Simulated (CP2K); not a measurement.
# C2F4O (trifluoroacetyl fluoride) at AM1

Aim: the vertical ionisation energy of C2F4O (trifluoroacetyl fluoride) at AM1, from 2 runs. 

The calculation is run with CP2K 2026.2.

1 further run of the same task is left out (set aside as unsound or not needed).

## 1. Starting point

The species is C2F4O (7 atoms), meant as a singlet with charge 0. As SMILES, `O=C(F)C(F)(F)F`. The coordinates come from a PBE0-D4/def2-TZVP relaxation.

Bond lengths: O1–C2 1.172 Å, C2–F3 1.326 Å, C2–C4 1.542 Å, C4–F5 1.330 Å, C4–F6 1.330 Å, C4–F7 1.318 Å. Angles: O1–C2–F3 124.0°, O1–C2–C4 126.4°, F3–C2–C4 109.5°, C2–C4–F5 109.8°, C2–C4–F6 109.8°, C2–C4–F7 110.2°, F5–C4–F6 108.7°, F5–C4–F7 109.1°, F6–C4–F7 109.1°.

## 2. The energy at AM1

molecule.inp

```
&FORCE_EVAL
   METHOD QS
   &DFT
      &QS
         METHOD AM1
         EPS_DEFAULT 1.0E-10
         &SE
            &COULOMB
               CUTOFF [angstrom] 50
               RC_RANGE [angstrom] 0
            &END COULOMB
            &EXCHANGE
               CUTOFF [angstrom] 50
               RC_RANGE [angstrom] 0
            &END EXCHANGE
         &END SE
      &END QS
      # cluster boundary conditions
      &POISSON
         PERIODIC NONE
         POISSON_SOLVER ANALYTIC
      &END POISSON
      # SCF settings
      &SCF
         SCF_GUESS ATOMIC
         EPS_SCF 1.0E-07
         MAX_SCF 80
         ADDED_MOS 4
         &DIAGONALIZATION
            ALGORITHM STANDARD
         &END DIAGONALIZATION
         &MIXING
            METHOD DIRECT_P_MIXING
            ALPHA 0.4
         &END MIXING
      &END SCF
      # extra output
      &PRINT
         &MOMENTS
            PERIODIC F
            REFERENCE COM
            MAX_MOMENT 1
         &END MOMENTS
         &MO ON
            ENERGIES T
            OCCUPATION_NUMBERS T
            NDIGITS 6
            &EACH
               QS_SCF 0
            &END EACH
            ADD_LAST NUMERIC
         &END MO
         &HIRSHFELD OFF
         &END HIRSHFELD
      &END PRINT
   &END DFT
   # structure
   &SUBSYS
      &CELL
         ABC 18.4 18.9 18.2
         PERIODIC NONE
      &END CELL
      &COORD
         O      1.061180    -1.396170     0.701140
         C      0.088980    -0.798110     0.435150
         F     -1.136840    -1.201010     0.739860
         C      0.018150     0.551850    -0.306440
         F     -0.697880     0.418270    -1.418740
         F     -0.564330     1.461580     0.468830
         F      1.230750     0.963590    -0.619810
      &END COORD
      &TOPOLOGY
         &CENTER_COORDINATES
         &END CENTER_COORDINATES
      &END TOPOLOGY
   &END SUBSYS
&END FORCE_EVAL

&GLOBAL
   PROJECT molecule
   RUN_TYPE ENERGY
   PRINT_LEVEL MEDIUM
&END GLOBAL
```

Launch:

```sh
OMP_NUM_THREADS=1 cp2k.psmp -i molecule.inp > molecule.out 2>&1
```

What it wrote:

```text
CP2K| version string:                                       CP2K version 2026.2
[...]
 GLOBAL| Method name                                                        CP2K
[...]
 GLOBAL| Run type                                                         ENERGY
[...]
                             - Atoms:                                          7
[...]
                             - Spherical basis functions:                     28
[...]
 Number of electrons:                                                         42
[...]
     1 P_Mix/Diag. 0.40E+00    0.0     0.58009282       -84.9772481257 -8.50E+01
[...]
    18 DIIS/Diag.  0.36E-07    0.0     0.00000003       -92.5119727574 -5.68E-14
  *** SCF run converged in    18 steps ***
  Core-core repulsion energy [eV]:                           4549.16574173503795
  Core Hamiltonian energy [eV]:                             -4196.98780072783757
  Two-electron integral energy [eV]:                        -5739.11348607021409
  Electronic energy [eV]:                                   -7066.54454376294416
  Total energy [eV]:                                        -2517.37880202790666
  Atomic reference energy [eV]:                              2507.57373630916663
  Heat of formation [kcal/mol]:                              -226.11020491657973
[...]
 SE_DIPOLE| Moment [Debye]          0.48234820      -0.16841775       0.06216601
 SE_DIPOLE| Derivative [a.u.]       0.00000000       0.00000000       0.00000000
 ENERGY| Total FORCE_EVAL ( QS ) energy [hartree]            -92.511972757363850
[...]
```

Wall time 0.26 s (1 thread of Arm Neoverse V1, shared host).

## 3. The doublet cation

qs.inp

```
&GLOBAL
   PROJECT_NAME qs
   RUN_TYPE ENERGY
   PRINT_LEVEL MEDIUM
&END GLOBAL

&FORCE_EVAL
   METHOD Quickstep
   &DFT
      CHARGE 1
      MULTIPLICITY 2
      UNRESTRICTED_KOHN_SHAM T
      &QS
         METHOD AM1
         EPS_DEFAULT 1.0E-10
         &SE
            &COULOMB
               CUTOFF [angstrom] 50
               RC_RANGE [angstrom] 0
            &END COULOMB
            &EXCHANGE
               CUTOFF [angstrom] 50
               RC_RANGE [angstrom] 0
            &END EXCHANGE
         &END SE
      &END QS
      &POISSON
         PERIODIC NONE
         POISSON_SOLVER ANALYTIC
      &END POISSON
      &SCF
         SCF_GUESS ATOMIC
         EPS_SCF 1.0E-07
         MAX_SCF 80
         ADDED_MOS 4
         &DIAGONALIZATION
            ALGORITHM STANDARD
         &END DIAGONALIZATION
         &MIXING
            METHOD DIRECT_P_MIXING
            ALPHA 0.4
         &END MIXING
      &END SCF
      &PRINT
         &MOMENTS
            PERIODIC F
            REFERENCE COM
            MAX_MOMENT 1
         &END MOMENTS
         &MO ON
            ENERGIES T
            OCCUPATION_NUMBERS T
            NDIGITS 6
            &EACH
               QS_SCF 0
            &END EACH
            ADD_LAST NUMERIC
         &END MO
         &HIRSHFELD OFF
         &END HIRSHFELD
      &END PRINT
   &END DFT
   &SUBSYS
      &CELL
         ABC 18.4 18.9 18.2
         PERIODIC NONE
      &END CELL
      &COORD
         O      1.061180    -1.396170     0.701140
         C      0.088980    -0.798110     0.435150
         F     -1.136840    -1.201010     0.739860
         C      0.018150     0.551850    -0.306440
         F     -0.697880     0.418270    -1.418740
         F     -0.564330     1.461580     0.468830
         F      1.230750     0.963590    -0.619810
      &END COORD
      &TOPOLOGY
         &CENTER_COORDINATES
         &END CENTER_COORDINATES
      &END TOPOLOGY
   &END SUBSYS
&END FORCE_EVAL
```

Launch:

```sh
OMP_NUM_THREADS=1 cp2k.psmp qs.inp > qs.out
```

What it wrote:

```text
CP2K| version string:                                       CP2K version 2026.2
[...]
 GLOBAL| Method name                                                        CP2K
[...]
 GLOBAL| Run type                                                         ENERGY
[...]
                             - Atoms:                                          7
[...]
                             - Spherical basis functions:                     28
[...]
 Number of electrons:                                                         21
[...]
     1 P_Mix/Diag. 0.40E+00    0.0     0.33705163       -84.2103944908 -8.42E+01
[...]
    39 DIIS/Diag.  0.71E-07    0.0     0.00000010       -92.0672579343 -2.27E-13
  *** SCF run converged in    39 steps ***
  Core-core repulsion energy [eV]:                           4549.16574173503795
  Core Hamiltonian energy [eV]:                             -4109.20224348826468
  Two-electron integral energy [eV]:                        -5890.48198903787488
  Electronic energy [eV]:                                   -7054.44323800720304
  Total energy [eV]:                                        -2505.27749627216463
  Atomic reference energy [eV]:                              2507.57373630916663
  Heat of formation [kcal/mol]:                                52.95255740222674
[...]
 SE_DIPOLE| Moment [Debye]         -0.59964042       2.40318577      -1.28768822
 SE_DIPOLE| Derivative [a.u.]       0.00000000       0.00000000       0.00000000
 ENERGY| Total FORCE_EVAL ( QS ) energy [hartree]            -92.067257934349584
[...]
```

Wall time 0.34 s (1 thread of Arm Neoverse V1, shared host).

## 4. Results

At AM1:

| quantity | value |
| --- | --- |
| singlet C2F4O: total energy | -92.51197 Eh |
| singlet C2F4O: dipole moment | 0.51 D |
| singlet C2F4O: HOMO energy | -12.49 eV |
| singlet C2F4O: LUMO energy | -0.41 eV |
| singlet C2F4O: HOMO–LUMO gap | 12.08 eV |
| singlet C2F4O: heat of formation | -226.1 kcal/mol |
| doublet cation: total energy | -92.06726 Eh |
| doublet cation: HOMO energy (highest over α and β) | -20.11 eV |
| doublet cation: LUMO energy (lowest over α and β) | -11.62 eV |
| doublet cation: heat of formation | 53.0 kcal/mol |
| vertical ionisation energy (to the doublet cation) | 12.101 eV |

**Reading.** Removing an electron at fixed nuclei costs 12.10 eV (279 kcal/mol).
